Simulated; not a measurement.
**CaMn: a trial structure relaxed**

Aim: relax CaMn from this start, CuAu (L1_0) type (P4/mmm, No. 123), and see where it ends.

Method: DFT PBE, scalar-relativistic, plane waves, PAW.

1 further run of the same task is left out (for a known fault of the program).

## 1. The starting structure

Symmetry: P4/mmm, No. 123, tetragonal system. Conventional cell: a = 3.205 Å, b = 3.205 Å, c = 4.201 Å, α = 90.00°, β = 90.00°, γ = 90.00°. Ca (site symmetry 4/mmm) is surrounded by 8 Mn at 3.09 Å and 4 Ca at 3.21 Å. Mn (site symmetry 4/mmm) is surrounded by 8 Ca at 3.09 Å and 4 Mn at 3.21 Å.

As a file:

```
CELL_PARAMETERS angstrom
3.20528 0.00000 0.00000
0.00000 3.20528 0.00000
0.00000 0.00000 4.20120
ATOMIC_POSITIONS crystal
Ca 0.50000 0.50000 0.50000
Mn 0.00000 0.00000 0.00000
```

## 2. A first look at the start

The input, input.yaml:

```yaml
crystal:
  lattice:
    - [3.2052759677, 0.0, 0.0]
    - [0.0, 3.2052759677, 0.0]
    - [0.0, 0.0, 4.2012010005]
  atoms:
    - { symbol: Ca, position: [0.5, 0.5, 0.5] }
    - { symbol: Mn, position: [0.0, 0.0, 0.0], spin: 4.0 }
basis:
  ecutwfc: 420
kpoints:
  mp_grid: { grid: [6, 6, 4] }
hamiltonian:
  xc: pbe
scf:
  occupations: { method: gaussian, width: 0.1 }
  lower_state_search: "off"
output:
  forces: true
  stress: true
  eigenvalues: true
  populations: true
magnetization:
  spin_polarized: true
```

Started as:

```sh
$ dft run input.yaml --threads 1 --pin off --max-ram 2560MiB --backend cpu --events-out ev --progress --plain --runs-dir out
```

What it wrote (excerpt; [...] marks lines left out):

```text
[...]
SCF converged after 9 iterations
Magnetization: 3.6662 μB (14.3331 up, 10.6669 down)
Absolute magnetization: 4.0619 μB (∫|ρ↑−ρ↓|, with the PAW one-centre terms)
Spin contamination: 0.2363 ħ² per cell (⟨S²⟩ above its minimum at these occupations)
Per-site moments (μB) at R_I (Å): [(-0.10218963284353079, 1.2747130687917736), (3.781876168262482, 1.2747130687917736)]
Free energy (F): -5714.363540 eV
[...]
E sigma→0 (E₀):  -5714.355897 eV
Entropy (-TS):   -0.015287 eV (-7.643 meV/atom)
Fermi energy:    10.097986 eV
[...]
--- Forces (eV/Å), atoms counted from 1 ---
  atom   1  Ca     0.00000000    -0.00000000     0.00000000
  atom   2  Mn     0.00000000     0.00000000     0.00000000
[...]
--- Stress (GPa, compression-positive) ---
        7.844240       0.000000       0.000000
        0.000000       7.844240       0.000000
        0.000000       0.000000       2.732549
  P = ⅓ Tr σ = 6.1403 GPa (61.403 kbar)
--- Band table (eV; the first three rows and the last of 60) ---
  k-point 0 ↑: bands = ["-70.8004", "-39.6649", "-39.4856", "-39.4856", "-30.3333", "-11.3601", "-11.1720", "-11.1720", "4.3189", "7.0439", "7.2706", "7.9731", "7.9731", "8.4005", "12.2355", "12.3103", "12.8307", "15.6204", "15.6204"]
[...]
--- Löwdin populations: 2 sites ---
  site symbol       q [e]    m [muB]
     0     Ca      9.0556    -0.0910
     1     Mn     15.1663     3.9493
  spilling = 0.031126 (of n_electrons = 25.000000)
```

It took 1.9 s on 1 thread of Intel Xeon 6975P-C (Granite Rapids), shared host; peak memory 0.35 GiB.

Per atom:

```csv
atom,moment in the atom's sphere (μB),Löwdin electrons
Ca1,-0.10,9.06
Mn2,3.78,15.17
```

The Löwdin counts miss 0.78 of the 25 electrons, which the atomic orbitals do not span, so they are no charges.

Read-out: pressure 6.1 GPa, largest force 0.00 eV/Å, gap on this mesh none (metal). Stress or forces are large, so a loose relaxation on a coarse mesh comes first.

## 3. A loose first relaxation

input.yaml, as its differences from that of step 2:

```diff
@@ -6,4 +6,4 @@
   atoms:
-    - { symbol: Ca, position: [0.5, 0.5, 0.5] }
-    - { symbol: Mn, position: [0.0, 0.0, 0.0], spin: 4.0 }
+    - { symbol: Ca, position: [0.5, 0.5, 0.5], spin: -0.11 }
+    - { symbol: Mn, position: [0.0, 0.0, 0.0], spin: 4.16 }
 basis:
@@ -24 +24,6 @@
   spin_polarized: true
+relax:
+  adjacent_minimum: "off"
+  f_tol: 0.04
+  max_steps: 70
+  cell: { stress_tol: 0.4 }
```

Started as:

```sh
$ dft run input.yaml --threads 1 --pin off --max-ram 2560MiB --backend cpu --events-out ev --progress --plain --runs-dir out
```

What it wrote:

```text
Warning: RAYON_NUM_THREADS=1 ignored (pool sized by the plan → 1); use --threads N
Engine: dft, x86_64-unknown-linux-gnu
Pseudopotentials: kind: paw
Pseudopotential: Ca, paw, valence charge 10, recommended cutoff 420 eV (normal), Ca.paw
Pseudopotential: Mn, paw, valence charge 15, recommended cutoff 420 eV (normal), Mn.paw
Functional definition: PBE
  parameter kappa = 0.804
  parameter beta = 0.06672455060314922
  exchange = pbe_x(kappa = kappa, mu = beta*pi^2/3)
  correlation = pbe_c(beta = beta)
Crystal: 2 atoms, lattice volume = 43.162 Å³
Basis set: ecut = 420 eV, 839 PW (Γ), exchange–correlation on 48×48×60 points (8 copies of the dense FFT grid, shifted against one another)
Bands: 19, of which v1, the nominal top of the filled ones, is band 13 counted from 1 (12 counted from 0)
Symmetry: 16 space group operations
Space group: P4/mmm (ITA 123), of the structure as read, at distance tolerance 3.5e-5 Å
Magnetic group: BNS 123.339 (UNI 999), of the structure as read, at distance tolerance 3.5e-5 Å
k-points: 30 of 144
Non-local potential: Ca, projectors of the file, l = 0: 3, l = 1: 2, l = 2: 2
Non-local potential: Mn, projectors of the file, l = 0: 3, l = 1: 2, l = 2: 3, l = 3: 1
PAW form: soft (Blöchl's): semilocal exchange-correlation on the pseudo side does not see the compensation charge
PAW one-centre angular grid: Ca, 110 points (default); XC on 64 Gauss nodes
PAW one-centre angular grid: Mn, 590 points (default); XC on 64 Gauss nodes
Initial density: superposition of atomic densities (chi_scale 0.1, normalization cell)
Starting moments: Σ|m| = 4.27 μB on 2 of 2 sites
Initial wavefunctions: pseudopotential atomic-orbital guess
Functional: x = pbe(κ = 0.804, μ = 0.2195149727645171), c = pbe(β = 0.06672455060314922)
iter 1 solved again at ethr=2.48e-3 eV; its pass at ethr=3.10e-3 eV (dr2=6.20e-1 eV) is discarded
SCF iter   1: F=—  HF=-5714.067404 eV  |F-HF|=—  |Δ(HF+E_count)|=         —  Δρ=3.87e-2 (↑1.26e-2 ↓3.87e-2)  dr2=5.80e-1  dr2_m=1.88e-1  M=3.730 μB ∫|m|=3.915 μB  β_m=0.30  ethr=2.48e-3  ⟨swp⟩=1.0  Hψ=7777  notcnv=0
preconditioner: auto → Kerker (q_TF=auto, 2.491 Å⁻¹)  [metal: Δε(μ)=0.018 eV  Ē_g=12.595 eV  σ=0.100 eV  W_gap=0.10  n_scr=14 (ndim 8)  ℏωp=21.9 eV  f_vac=0.000  D(μ)=3.15/eV (n_scr^D=36)]
spin=Collinear: Kerker preconditioning applied to the charge; magnetization (m = ρ↑ − ρ↓) channel mixes plain (no charge-response kernel on spin).
SCF iter   2: F=—  HF=-5714.173939 eV  |F-HF|=—  |Δ(HF+E_count)|=   1.07e-1  Δρ=1.73e-2 (↑1.73e-2 ↓1.42e-2)  dr2=2.35e-2  dr2_m=9.14e-2  M=3.810 μB ∫|m|=4.043 μB  β_m=1.00  ethr=2.32e-3  ⟨swp⟩=2.0  Hψ=1694  notcnv=0
SCF iter   3: F=—  HF=-5714.356771 eV  |F-HF|=—  |Δ(HF+E_count)|=   1.83e-1  Δρ=4.26e-3 (↑3.61e-3 ↓4.26e-3)  dr2=1.37e-2  dr2_m=1.24e-3  M=3.744 μB ∫|m|=4.088 μB  β_m=1.00  ethr=9.39e-5  ⟨swp⟩=2.0  Hψ=2309  notcnv=0  defer=37
SCF iter   4: F=—  HF=-5714.365296 eV  |F-HF|=—  |Δ(HF+E_count)|=   8.53e-3  Δρ=4.27e-3 (↑3.51e-3 ↓4.27e-3)  dr2=2.50e-2  dr2_m=5.06e-4  M=3.689 μB ∫|m|=4.072 μB  β_m=0.30  ethr=5.48e-5  ⟨swp⟩=2.0  Hψ=2081  notcnv=0  defer=42
SCF iter   5: F=—  HF=-5714.361443 eV  |F-HF|=—  |Δ(HF+E_count)|=   3.85e-3  Δρ=1.53e-3 (↑1.53e-3 ↓1.24e-3)  dr2=1.42e-3  dr2_m=3.68e-4  M=3.700 μB ∫|m|=4.087 μB  β_m=1.00  ethr=5.48e-5  ⟨swp⟩=2.1  Hψ=1930  notcnv=0  defer=41
SCF iter   6: F=—  HF=-5714.363052 eV  |F-HF|=—  |Δ(HF+E_count)|=   1.61e-3  Δρ=1.28e-3 (↑1.28e-3 ↓1.09e-3)  dr2=1.86e-3  dr2_m=5.22e-5  M=3.692 μB ∫|m|=4.091 μB  β_m=1.00  ethr=5.69e-6  ⟨swp⟩=2.3  Hψ=1965  notcnv=0  defer=43
SCF iter   7: F=—  HF=-5714.362974 eV  |F-HF|=—  |Δ(HF+E_count)|=   7.73e-5  Δρ=6.89e-4 (↑2.82e-4 ↓6.89e-4)  dr2=1.76e-4  dr2_m=6.61e-5  M=3.680 μB ∫|m|=4.082 μB  β_m=0.30  ethr=5.69e-6  ⟨swp⟩=2.0  Hψ=1659  notcnv=0  defer=43
SCF iter   8: F=—  HF=-5714.363084 eV  |F-HF|=—  |Δ(HF+E_count)|=   1.10e-4  Δρ=5.67e-4 (↑4.26e-4 ↓5.67e-4)  dr2=2.97e-5  dr2_m=9.21e-5  M=3.677 μB ∫|m|=4.079 μB  β_m=0.30  ethr=7.04e-7  ⟨swp⟩=2.4  Hψ=1819  notcnv=0  defer=44
SCF iter   9: F=—  HF=-5714.363177 eV  |F-HF|=—  |Δ(HF+E_count)|=   9.30e-5  Δρ=7.77e-4 (↑3.59e-4 ↓7.77e-4)  dr2=1.08e-4  dr2_m=1.25e-4  M=3.674 μB ∫|m|=4.075 μB  β_m=0.30  ethr=1.19e-7  ⟨swp⟩=2.0  Hψ=1818  notcnv=0  defer=44
SCF iter  10: F=—  HF=-5714.363272 eV  |F-HF|=—  |Δ(HF+E_count)|=   9.55e-5  Δρ=7.07e-4 (↑3.93e-4 ↓7.07e-4)  dr2=6.01e-5  dr2_m=1.18e-4  M=3.672 μB ∫|m|=4.072 μB  β_m=0.30  ethr=1.19e-7  ⟨swp⟩=2.0  Hψ=1766  notcnv=0  defer=44
SCF iter  11: F=—  HF=-5714.363338 eV  |F-HF|=—  |Δ(HF+E_count)|=   6.59e-5  Δρ=5.03e-4 (↑5.03e-4 ↓4.66e-4)  dr2=1.84e-6  dr2_m=9.23e-5  M=3.671 μB ∫|m|=4.071 μB  β_m=0.30  ethr=1.19e-7  ⟨swp⟩=2.0  Hψ=1612  notcnv=0  defer=44
SCF iter  12: F=—  HF=-5714.363393 eV  |F-HF|=—  |Δ(HF+E_count)|=   5.45e-5  Δρ=4.58e-4 (↑4.46e-4 ↓4.58e-4)  dr2=1.81e-6  dr2_m=8.00e-5  M=3.670 μB ∫|m|=4.070 μB  β_m=0.30  ethr=7.35e-9  ⟨swp⟩=2.0  Hψ=1873  notcnv=0  defer=44
SCF iter  13: F=—  HF=-5714.363434 eV  |F-HF|=—  |Δ(HF+E_count)|=   4.14e-5  Δρ=4.89e-4 (↑3.65e-4 ↓4.89e-4)  dr2=1.38e-5  dr2_m=6.86e-5  M=3.669 μB ∫|m|=4.068 μB  β_m=0.30  ethr=7.25e-9  ⟨swp⟩=2.0  Hψ=1853  notcnv=0  defer=44
SCF iter  14: F=—  HF=-5714.363469 eV  |F-HF|=—  |Δ(HF+E_count)|=   3.49e-5  Δρ=5.07e-4 (↑2.80e-4 ↓5.07e-4)  dr2=3.63e-5  dr2_m=5.47e-5  M=3.668 μB ∫|m|=4.066 μB  β_m=0.30  ethr=7.25e-9  ⟨swp⟩=2.0  Hψ=1826  notcnv=0  defer=44
SCF iter  15: F=—  HF=-5714.363493 eV  |F-HF|=—  |Δ(HF+E_count)|=   2.42e-5  Δρ=4.72e-4 (↑2.17e-4 ↓4.72e-4)  dr2=4.35e-5  dr2_m=3.99e-5  M=3.667 μB ∫|m|=4.065 μB  β_m=0.30  ethr=7.25e-9  ⟨swp⟩=2.0  Hψ=1819  notcnv=0  defer=44
Mixer restart at iter 15: flushing history
spin-set hold released at iteration 15 (site moments' squared step at or under half its running peak, from the soft ceiling on): the magnetisation degrees of freedom join the quasi-Newton model from the next iteration; the mixer history was flushed
SCF iter  16: F=—  HF=-5714.363506 eV  |F-HF|=—  |Δ(HF+E_count)|=   1.28e-5  Δρ=3.47e-4 (↑2.43e-4 ↓3.47e-4)  dr2=1.95e-5  dr2_m=2.80e-5  M=3.667 μB ∫|m|=4.065 μB  β_m=0.65  ethr=7.25e-9  ⟨swp⟩=2.0  Hψ=1822  notcnv=0  defer=44
SCF iter  17: F=—  HF=-5714.363550 eV  |F-HF|=—  |Δ(HF+E_count)|=   4.43e-5  Δρ=3.63e-4 (↑1.93e-4 ↓3.63e-4)  dr2=1.28e-4  dr2_m=4.49e-6  M=3.665 μB ∫|m|=4.062 μB  β_m=0.51  ethr=7.25e-9  ⟨swp⟩=2.1  Hψ=1868  notcnv=0  defer=44
SCF iter  18: F=—  HF=-5714.363539 eV  |F-HF|=—  |Δ(HF+E_count)|=   1.15e-5  Δρ=7.07e-5 (↑3.42e-5 ↓7.07e-5)  dr2=2.39e-6  dr2_m=6.42e-7  M=3.666 μB ∫|m|=4.062 μB  β_m=0.76  ethr=7.25e-9  ⟨swp⟩=2.1  Hψ=1879  notcnv=0  defer=44
SCF iter  19: F=—  HF=-5714.363540 eV  |F-HF|=—  |Δ(HF+E_count)|=   1.41e-6  Δρ=2.22e-5 (↑1.43e-5 ↓2.22e-5)  dr2=3.40e-7  dr2_m=6.41e-8  M=3.666 μB ∫|m|=4.062 μB  β_m=0.88  ethr=7.25e-9  ⟨swp⟩=2.0  Hψ=1760  notcnv=0  defer=44
iter 20 did not close the SCF: its close was put off until two iterations running show no level that it waits for move by more than its bar (scf_convergence_deferred on its scf_iter line)
SCF iter  20: F=-5714.363540 eV  HF=-5714.363540 eV  |F-HF|=3.44e-9  |Δ(HF+E_count)|=   1.32e-7  Δρ=6.94e-6 (↑5.17e-6 ↓6.94e-6)  dr2=2.84e-8  dr2_m=7.94e-9  M=3.666 μB ∫|m|=4.062 μB  β_m=0.94  ethr=4.00e-10  ⟨swp⟩=4.5  Hψ=4255  notcnv=0
iter 21 did not close the SCF: its close was put off until two iterations running show no level that it waits for move by more than its bar (scf_convergence_deferred on its scf_iter line)
SCF iter  21: F=-5714.363540 eV  HF=-5714.363540 eV  |F-HF|=5.37e-11  |Δ(HF+E_count)|=   1.27e-8  Δρ=8.98e-7 (↑6.44e-7 ↓8.98e-7)  dr2=9.24e-10  dr2_m=2.45e-11  M=3.666 μB ∫|m|=4.062 μB  β_m=0.97  ethr=1.14e-10  ⟨swp⟩=2.0  Hψ=3235  notcnv=0
SCF iter  22: F=-5714.363540 eV  HF=-5714.363540 eV  |F-HF|=7.64e-11  |Δ(HF+E_count)|=  7.55e-11  Δρ=3.77e-7 (↑1.98e-7 ↓3.77e-7)  dr2=1.58e-10  dr2_m=7.68e-12  M=3.666 μB ∫|m|=4.062 μB  ethr=3.69e-12  ⟨swp⟩=1.6  Hψ=2967  notcnv=0
SCF 1 converged in 22 iterations: F = -5714.363540 eV  dr2 = 1.58e-10
relax step   1: F+E_penalty+E_count = -5714.36354039 eV  Δ(F+E_penalty+E_count) = +0.000e0 eV  max|allowed force component| = 2.367e-30 eV/Å  Δτ_max = 0.0000 Å  P = +6.140 GPa  Ω = 43.162 Å³  (22 SCF iters, dr2 threshold 1.00e-7 eV, accepted)
[... from here on, the SCF cycles and remarks between the steps are left out ...]
relax step   2: F+E_penalty+E_count = -5714.50727451 eV  Δ(F+E_penalty+E_count) = -1.437e-1 eV  max|allowed force component| = 1.578e-30 eV/Å  Δτ_max = 0.0000 Å  P = +1.811 GPa  Ω = 47.707 Å³  energy of the carried Pulay correction = -6.294e-4 eV  (8 SCF iters, dr2 threshold 2.00e-7 eV, accepted)
relax step   3: F+E_penalty+E_count = -5714.58008868 eV  Δ(F+E_penalty+E_count) = -7.281e-2 eV  max|allowed force component| = 7.987e-30 eV/Å  Δτ_max = 0.0000 Å  P = -0.217 GPa  Ω = 50.201 Å³  energy of the carried Pulay correction = -9.357e-4 eV  (8 SCF iters, dr2 threshold 2.00e-7 eV, accepted)
relax step   4: F+E_penalty+E_count = -5714.61076171 eV  Δ(F+E_penalty+E_count) = -3.067e-2 eV  max|allowed force component| = 6.311e-30 eV/Å  Δτ_max = 0.0000 Å  P = -0.311 GPa  Ω = 49.857 Å³  energy of the carried Pulay correction = -8.767e-4 eV  (8 SCF iters, dr2 threshold 2.00e-7 eV, accepted)
relax step   5: F+E_penalty+E_count = -5714.61349701 eV  Δ(F+E_penalty+E_count) = -2.735e-3 eV  max|allowed force component| = 7.889e-30 eV/Å  Δτ_max = 0.0000 Å  P = +0.065 GPa  Ω = 49.236 Å³  energy of the carried Pulay correction = -7.908e-4 eV  (7 SCF iters, dr2 threshold 2.00e-7 eV, accepted)
relax step   6: F+E_penalty+E_count = -5714.62267634 eV  Δ(F+E_penalty+E_count) = -9.179e-3 eV  max|allowed force component| = 1.292e-29 eV/Å  Δτ_max = 0.0000 Å  P = +0.441 GPa  Ω = 49.236 Å³  stress off target by 5.30e-1 GPa  SCF on the basis re-selected at this cell (its energy is not comparable with the rows above)  (7 SCF iters)
relax step   7: F+E_penalty+E_count = -5714.62372616 eV  Δ(F+E_penalty+E_count) = -1.050e-3 eV  max|allowed force component| = 1.302e-29 eV/Å  Δτ_max = 0.0000 Å  P = +0.029 GPa  Ω = 49.853 Å³  energy of the carried Pulay correction = -8.951e-5 eV  (6 SCF iters, dr2 threshold 2.00e-7 eV, accepted)
relax step   8: F+E_penalty+E_count = -5714.62381215 eV  Δ(F+E_penalty+E_count) = -8.599e-5 eV  max|allowed force component| = 1.341e-29 eV/Å  Δτ_max = 0.0000 Å  P = +0.025 GPa  Ω = 49.853 Å³  stress off target by 6.27e-2 GPa  SCF on the basis re-selected at this cell (its energy is not comparable with the rows above)  (5 SCF iters)
basis re-selected at this cell: Δ(F+E_penalty+E_count) = -8.599e-5 eV, ΔP = -0.004 GPa vs the last step (what re-selecting the basis moved, of the pressure what is left beyond the Pulay correction that the steps carried, after the strain that the cell walked since its last selection, with what the two solves' SCF thresholds leave and, on support functions, any second-order correction that the steps lacked; it is no measure of the basis error at this ecutwfc). This SCF's stress stands 6.27e-2 GPa from its target on what of the cell is left free (relax.cell.stress_tol is 4.00e-1 GPa) and its largest allowed force component is 1.34e-29 eV/Å (relax.f_tol is 4.00e-2 eV/Å): within both
SCF converged after 5 iterations
Magnetization: 3.8849 μB (14.4424 up, 10.5576 down)
Absolute magnetization: 4.2432 μB (∫|ρ↑−ρ↓|, with the PAW one-centre terms)
Spin contamination: 0.2503 ħ² per cell (⟨S²⟩ above its minimum at these occupations)
Per-site moments (μB) at R_I (Å): [(-0.07355799526098807, 1.3150174962082792), (3.9726364374117864, 1.3150174962082792)]
Free energy (F): -5714.623812 eV
Harris-Foulkes:  -5714.623812 eV  (|F-HF|=1.12e-9)
Internal energy: -5714.610821 eV  (E = F + TS)
E sigma→0 (E₀):  -5714.617316 eV
Entropy (-TS):   -0.012992 eV (-6.496 meV/atom)
Fermi energy:    8.530165 eV
--- Per-component energies (eV) ---
  E_band       = -464.710205
  E_kinetic    = 577.761696
  E_local      = -3168.877501  (includes V_loc(G=0)·N_el)
  E_nonlocal   = 314.506495
  E_hartree    = 1248.082486
  E_xc         = -247.673384
  E_vxc        = -312.269478  (∫ρ·V_xc dr)
  E_paw        = -2163.934016  (= ΣΔE_a)
  E_vpaw       = -371.998457  (= ΣTr[D̂ρ^β])
  E_aug_tail   = -0.000015  (compensation charges beyond the density's cutoff)
  E_ewald      = -2274.476582
  E_smearing   = -0.012992  (= −TS)
  E_closure    = 0.000000  (closes the sum)
  Σ components = -5714.623812   (vs F -5714.623812, Δ=0.00e0)
--- Forces (eV/Å), atoms counted from 1 ---
  atom   1  Ca     0.00000000     0.00000000     0.00000000
  atom   2  Mn    -0.00000000     0.00000000    -0.00000000
  max |Σ_I F_I| component: 2.37e-29 eV/Å
--- Stress (GPa, compression-positive) ---
        0.062687      -0.000000      -0.000000
       -0.000000       0.062687      -0.000000
       -0.000000      -0.000000      -0.049849
  P = ⅓ Tr σ = 0.0252 GPa (0.252 kbar)
--- Band table (eV; the first three rows and the last of 60) ---
  k-point 0 ↑: bands = ["-72.6827", "-41.4338", "-41.4338", "-41.4253", "-32.2085", "-13.1898", "-13.1775", "-13.1775", "3.0071", "5.6229", "5.6333", "6.1218", "6.1218", "6.1589", "10.8762", "10.9089", "13.5084", "13.5094", "13.5094"]
  k-point 1 ↑: bands = ["-72.6827", "-41.4337", "-41.4337", "-41.4268", "-32.2040", "-13.2567", "-13.1725", "-13.1725", "3.7479", "5.7313", "5.8109", "6.0664", "6.0664", "6.1859", "9.3950", "10.8242", "12.1311", "12.1311", "13.3328"]
  k-point 2 ↑: bands = ["-72.6826", "-41.4336", "-41.4336", "-41.4284", "-32.1995", "-13.3226", "-13.1675", "-13.1675", "5.0404", "5.8462", "6.0126", "6.0126", "6.2131", "6.2556", "6.9953", "10.7646", "11.5325", "11.5325", "13.5133"]
  k-point 29 ↓: bands = ["-68.6148", "-37.4444", "-37.4444", "-37.4309", "-32.2203", "-13.3616", "-13.3616", "-13.3387", "8.6082", "8.6265", "8.6265", "8.6532", "8.7499", "8.7499", "9.9489", "9.9954", "12.4747", "14.1400", "14.2801"]
--- Relaxed structure (6 steps of the walk, 6 accepted, 2 SCFs on fresh bases) ---
  F+E_penalty+E_count = -5714.62381215 eV   max|allowed force component| = 1.341e-29 eV/Å   (the final SCF, on the basis selected at the relaxed cell)
  cell:  # Å, volume = 49.8527 Å³
    - [3.645202369304612, -5.279495159724526e-34, 0.0]
    - [-5.279495159724526e-34, 3.645202369304612, 0.0]
    - [0.0, 0.0, 3.7518483122286987]
  atoms:
    - { symbol: Ca, position: [0.49999999999999994, 0.49999999999999994, 0.5] }
    - { symbol: Mn, position: [-6.008624417351555e-35, -9.388475652111805e-37, 0.0] }
--- Löwdin populations: 2 sites ---
  site symbol       q [e]    m [muB]
     0     Ca      9.1400    -0.0853
     1     Mn     15.0875     4.1058
  spilling = 0.030899 (of n_electrons = 25.000000)
```

It took 15 s on 1 thread of Intel Xeon 6975P-C (Granite Rapids), shared host; peak memory 0.38 GiB.

The steps of the relaxation:

| step | E - E(step 1) (eV/cell) | largest force component (eV/Å) | pressure (GPa) | volume (Å³) |
| --- | --- | --- | --- | --- |
| 1 | 0.0000 | 0.0000 | 6.14 | 43.16 |
| 2 | -0.1437 | 0.0000 | 1.81 | 47.71 |
| 3 | -0.2165 | 0.0000 | -0.22 | 50.20 |
| 4 | -0.2472 | 0.0000 | -0.31 | 49.86 |
| 5 | -0.2500 | 0.0000 | 0.07 | 49.24 |
| 6 | -0.2591 | 0.0000 | 0.44 | 49.24 |
| 7 | -0.2602 | 0.0000 | 0.03 | 49.85 |
| 8 | -0.2603 | 0.0000 | 0.03 | 49.85 |

Step 1 is the start. Steps 6, 8 each repeat the geometry before them on a plane-wave basis chosen anew, so the energy can jump there without any move.

|  | before | after | change |
| --- | --- | --- | --- |
| a (Å) | 3.205 | 3.645 | +13.7 % |
| b (Å) | 3.205 | 3.645 | +13.7 % |
| c (Å) | 4.201 | 3.752 | -10.7 % |
| volume (Å³/atom) | 21.58 | 24.93 | +15.5 % |
| shortest distance (Å) | 3.090 | 3.188 | +3.2 % |
| space group (0.01 Å) | P4/mmm | P4/mmm | same |

The run keeps the 16 symmetry operations of the start, so it could not have lowered the symmetry.

Per atom:

```csv
atom,moment in the atom's sphere (μB),Löwdin electrons
Ca1,-0.07,9.14
Mn2,3.97,15.09
```

The Löwdin counts miss 0.77 of the 25 electrons, which the atomic orbitals do not span, so they are no charges.

[end of part 1 of 2]
